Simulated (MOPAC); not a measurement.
**A workflow on C2H2BF (SMILES BC#CF)**

Aim: a structure relaxation (singlet C2H2BF, MNDOD), then a geometry optimisation (singlet C2H2BF, MNDOD), then a calculation of the kind “saddle” (singlet C2H2BF, MNDOD), then a saddle-point search (singlet C2H2BF, MNDOD), then vibrational wavenumbers (singlet C2H2BF, MNDOD), then the intrinsic reaction coordinate (singlet C2H2BF, MNDOD) of C2H2BF. 

The results are computed with MOPAC 23.2.5.

4 further runs of the same task are left out: 1 that didn't finish, 3 set aside as unsound or not needed.

**1. The structure to begin with**

The species is C2H2BF (6 atoms), meant as a singlet with charge 0. As SMILES, `BC#CF`. The coordinates come from a GFN2-xTB relaxation. The run starts from this shape.

Bond lengths: B1–C2 1.494 Å, C2–C3 1.205 Å, C3–F4 1.285 Å, B1–H5 1.168 Å, B1–H6 1.168 Å. Angles: B1–C2–C3 178.7°, C2–C3–F4 179.6°, C2–B1–H5 119.0°, C2–B1–H6 119.4°, H5–B1–H6 121.6°.

**2. A geometry optimisation at MNDOD (run 1)**

mol.mop reads:

```
MNDOD GNORM=0.2 CYCLES=200 AUX(PRECISION=6) THREADS=1
C2H2BF, MNDOD

B     -0.669210 1     0.909060 1    -0.319840 1
C      0.183020 1    -0.243230 1     0.103110 1
C      0.868500 1    -1.182820 1     0.419690 1
F      1.603340 1    -2.179660 1     0.763950 1
H     -1.062220 1     0.948860 1    -1.419190 1
H     -0.923420 1     1.747790 1     0.452280 1
```

Run with:

```bash
$ mopac mol.mop
```

mol.out, cut to the lines that bear on the results:

```text
MOPAC v23.2.5
MNDOD CALCULATION RESULTS
[...]
 *  GNORM      - EXIT WHEN GRADIENT NORM DROPS BELOW 0.200
[...]
           Empirical Formula: C2 H2 B F  =     6 atoms
      MOLECULAR POINT GROUP   :   C2v
[...]
 CYCLE:     1 TIME:   0.004 TIME LEFT:  2.00D  GRAD.:    48.580 HEAT:  4.999593
[...]
 CYCLE:    15 TIME:   0.000 TIME LEFT:  2.00D  GRAD.:     0.110 HEAT:  4.195879
[...]
     SCF FIELD WAS ACHIEVED
[...]
          FINAL HEAT OF FORMATION =          4.19588 KCAL/MOL =      17.55556 KJ/MOL
          COSMO AREA              =         95.72 SQUARE ANGSTROMS
          COSMO VOLUME            =         76.89 CUBIC ANGSTROMS
          GRADIENT NORM           =          0.10988          =       0.04486 PER ATOM
          IONIZATION POTENTIAL    =         10.757796 EV
          HOMO LUMO ENERGIES (EV) =        -10.758 -0.318
          NO. OF FILLED LEVELS    =         10
          MOLECULAR WEIGHT        =         55.8462         POINT GROUP:  C2v
[...]
                             CARTESIAN COORDINATES
   1    B       -0.653292019     0.887709757    -0.311212690
   2    C        0.179242098    -0.241257875     0.087434991
   3    C        0.866604300    -1.176123796     0.417148042
   4    F        1.591406102    -2.164028872     0.765253739
   5    H       -1.059164351     0.951307478    -1.394717061
   6    H       -0.907208237     1.717475545     0.456779206
           Empirical Formula: C2 H2 B F  =     6 atoms
      MOLECULAR POINT GROUP   :   C2v
[...]
              NET ATOMIC CHARGES AND DIPOLE CONTRIBUTIONS
  ATOM NO.   TYPE          CHARGE      No. of ELECS.   s-Pop       p-Pop
    1          B           0.218434        2.7816     1.18073     1.60084
    2          C          -0.173106        4.1731     1.21453     2.95857
    3          C           0.104448        3.8956     1.13853     2.75703
    4          F          -0.071881        7.0719     1.85624     5.21564
    5          H          -0.038955        1.0390     1.03895
    6          H          -0.038940        1.0389     1.03894
 DIPOLE           X         Y         Z       TOTAL
 POINT-CHG.    -0.581     0.790    -0.279     1.019
 HYBRID         0.420    -0.570     0.201     0.736
 SUM           -0.161     0.220    -0.078     0.284
[...]
 * JOB ENDED NORMALLY *
[...]
```

Wall time 0.06 s (1 thread of Arm Neoverse V2, shared host).

The path in brief:

```
step  energy from the first frame kept (eV)  largest force (eV/Å)
   0                                 0.0000                1.1618
   1                                -0.0121                1.2796
   2                                -0.0246                0.4114
   3                                -0.0313                0.4741
   4                                -0.0332                0.3263
   5                                -0.0342                0.1492
   6                                -0.0344                0.1102
   7                                -0.0344                0.1402
   8                                -0.0347                0.0479
   9                                -0.0347                0.0150
  10                                -0.0347                0.0185
  11                                -0.0348                0.0339
  12                                -0.0348                0.0246
  13                                -0.0348                0.0118
  14                                -0.0349                0.0034
```

After the run. Bond lengths: B1–C2 1.458 Å, C2–C3 1.206 Å, C3–F4 1.274 Å, B1–H5 1.159 Å, B1–H6 1.159 Å. Angles: B1–C2–C3 179.9°, C2–C3–F4 179.9°, C2–B1–H5 119.9°, C2–B1–H6 119.9°, H5–B1–H6 120.2°.

**3. Base: a geometry optimisation at MNDOD (run 2)**

calc.mop reads:

```
MNDOD GNORM=0.2 CYCLES=200 AUX(PRECISION=9) THREADS=1
MNDOD optimise

B     -0.669210 1     0.909060 1    -0.319840 1
C      0.183020 1    -0.243230 1     0.103110 1
C      0.868500 1    -1.182820 1     0.419690 1
F      1.603340 1    -2.179660 1     0.763950 1
H      0.387564 1    -0.974386 1    -0.631638 1
H     -0.923420 1     1.747790 1     0.452280 1
```

Run with:

```bash
$ mopac calc.mop
```

calc.out, cut to the lines that bear on the results:

```text
MOPAC v23.2.5
MNDOD CALCULATION RESULTS
[...]
 *  GNORM      - EXIT WHEN GRADIENT NORM DROPS BELOW 0.200
[...]
           Empirical Formula: C2 H2 B F  =     6 atoms
      MOLECULAR POINT GROUP   :   Cs
[...]
 CYCLE:     1 TIME:   0.004 TIME LEFT:  2.00D  GRAD.:   489.942 HEAT:  176.6818
[...]
 CYCLE:    24 TIME:   0.004 TIME LEFT:  2.00D  GRAD.:     0.175 HEAT:  13.87356
[...]
     SCF FIELD WAS ACHIEVED
[...]
          FINAL HEAT OF FORMATION =         13.87356 KCAL/MOL =      58.04697 KJ/MOL
          COSMO AREA              =         95.42 SQUARE ANGSTROMS
          COSMO VOLUME            =         76.82 CUBIC ANGSTROMS
          GRADIENT NORM           =          0.17494          =       0.07142 PER ATOM
          IONIZATION POTENTIAL    =          9.707928 EV
          HOMO LUMO ENERGIES (EV) =         -9.708 -0.776
          NO. OF FILLED LEVELS    =         10
          MOLECULAR WEIGHT        =         55.8462         POINT GROUP:  Cs
[...]
                             CARTESIAN COORDINATES
   1    B       -0.516104342     0.905835305     0.156817122
   2    C        0.147497191    -0.192621319     0.076000524
   3    C        0.823902775    -1.333609089    -0.050012874
   4    F        1.475634528    -1.914616328     0.937191976
   5    H        0.896638547    -1.893743569    -0.999638631
   6    H       -1.102880454     1.872825503     0.222143045
           Empirical Formula: C2 H2 B F  =     6 atoms
      MOLECULAR POINT GROUP   :   Cs
[...]
              NET ATOMIC CHARGES AND DIPOLE CONTRIBUTIONS
  ATOM NO.   TYPE          CHARGE      No. of ELECS.   s-Pop       p-Pop
    1          B           0.127268        2.8727     1.19762     1.67511
    2          C          -0.551256        4.5513     1.19193     3.35932
    3          C           0.448910        3.5511     1.18626     2.36483
    4          F          -0.180213        7.1802     1.87750     5.30272
    5          H           0.058548        0.9415     0.94145
    6          H           0.096742        0.9033     0.90326
 DIPOLE           X         Y         Z       TOTAL
 POINT-CHG.    -0.467     0.183    -1.202     1.303
 HYBRID         0.115    -0.224    -0.087     0.266
 SUM           -0.352    -0.040    -1.289     1.337
[...]
 * JOB ENDED NORMALLY *
[...]
```

It took 0.06 s on 1 thread of Arm Neoverse V2, shared host.

Step by step:

```
step  energy from the first frame kept (eV)  largest force (eV/Å)
   0                                 0.0000               14.7116
   1                                -1.1522               15.8433
   2                                -2.2054                6.9713
   3                                -3.5045                4.9516
   4                                -4.2424               11.4318
   5                                -4.7882               16.7531
   6                                -5.6306                6.3466
   7                                -6.0784                8.3917
   8                                -6.5568                4.8652
   9                                -6.9210                3.0811
  10                                -6.9824                1.2224
  11                                -7.0114                0.4262
  12                                -7.0245                0.4793
  13                                -7.0409                0.5991
  14                                -7.0542                0.3646
  15                                -7.0570                0.0947
  16                                -7.0577                0.0770
  17                                -7.0581                0.0680
  18                                -7.0586                0.0980
  19                                -7.0591                0.1021
  20                                -7.0598                0.0782
  21                                -7.0600                0.0375
  22                                -7.0600                0.0174
  23                                -7.0600                0.0040
```

After the run. Bond lengths: B1–C2 1.286 Å, C2–C3 1.332 Å, C3–F4 1.318 Å, C3–H5 1.105 Å, B1–H6 1.133 Å. Angles: B1–C2–C3 178.1°, C2–C3–F4 123.9°, C2–B1–H6 179.7°, C2–C3–H5 123.3°, F4–C3–H5 112.8°.

**4. A calculation of the kind “saddle” at MNDOD (run 3)**

c2h2bf.mop reads:

```
MNDOD SADDLE BAR=0.05 XYZ AUX(PRECISION=6) THREADS=1

BC#CF
B     -0.653292     0.887710    -0.311213
C      0.179242    -0.241258     0.087435
C      0.866604    -1.176124     0.417148
F      1.591406    -2.164029     0.765254
H     -1.059164     0.951307    -1.394717
H     -0.907208     1.717476     0.456779

B     -0.516104     0.905835     0.156817
C      0.147497    -0.192621     0.076001
C      0.823903    -1.333609    -0.050013
F      1.475635    -1.914616     0.937192
H      0.896639    -1.893744    -0.999639
H     -1.102880     1.872826     0.222143
```

Run with:

```bash
$ mopac c2h2bf.mop
```

c2h2bf.out, cut to the lines that bear on the results:

```text
MOPAC v23.2.5
MNDOD CALCULATION RESULTS
[...]
           Empirical Formula: C2 H2 B F  =     6 atoms
      MOLECULAR POINT GROUP   :   C2v
[...]
 GRADIENT NORM       0.172838
[...]
 GRADIENT NORM      11.326553
[...]
 GRADIENT NORM     225.010836
[...]
     SCF FIELD WAS ACHIEVED
[...]
          FINAL HEAT OF FORMATION =        136.91949 KCAL/MOL =     572.87113 KJ/MOL
          COSMO AREA              =         94.64 SQUARE ANGSTROMS
          COSMO VOLUME            =         77.55 CUBIC ANGSTROMS
          GRADIENT NORM           =         80.48569          =       32.85814 PER ATOM
          IONIZATION POTENTIAL    =          7.965114 EV
          HOMO LUMO ENERGIES (EV) =         -7.965 -1.197
          NO. OF FILLED LEVELS    =         10
          MOLECULAR WEIGHT        =         55.8462         POINT GROUP:  Cs
[...]
                             CARTESIAN COORDINATES
   1    B       -0.360610848     0.452637629    -0.382264118
   2    C        0.256974681    -0.217446814     0.668992000
   3    C        0.871786692    -1.314722655     0.307187361
   4    F        1.598206665    -2.323211256     0.634548532
   5    H        0.333113166    -0.909886669    -0.988744737
   6    H       -0.946705215     1.374642558    -0.712121323
           Empirical Formula: C2 H2 B F  =     6 atoms
      MOLECULAR POINT GROUP   :   Cs
[...]
              NET ATOMIC CHARGES AND DIPOLE CONTRIBUTIONS
  ATOM NO.   TYPE          CHARGE      No. of ELECS.   s-Pop       p-Pop
    1          B           0.117521        2.8825     1.27546     1.60702
    2          C          -0.181416        4.1814     1.32164     2.85978
    3          C           0.254195        3.7458     1.29292     2.45289
    4          F          -0.087713        7.0877     1.86254     5.22517
    5          H          -0.133827        1.1338     1.13383
    6          H           0.031239        0.9688     0.96876
 DIPOLE           X         Y         Z       TOTAL
 POINT-CHG.    -0.393     0.610    -0.162     0.743
 HYBRID         0.368    -0.319     0.548     0.733
 SUM           -0.024     0.290     0.385     0.483
[...]
 * JOB ENDED NORMALLY *
[...]
```

Wall time 0.48 s (1 thread of Arm Neoverse V2, shared host).

[end of part 1 of 2]
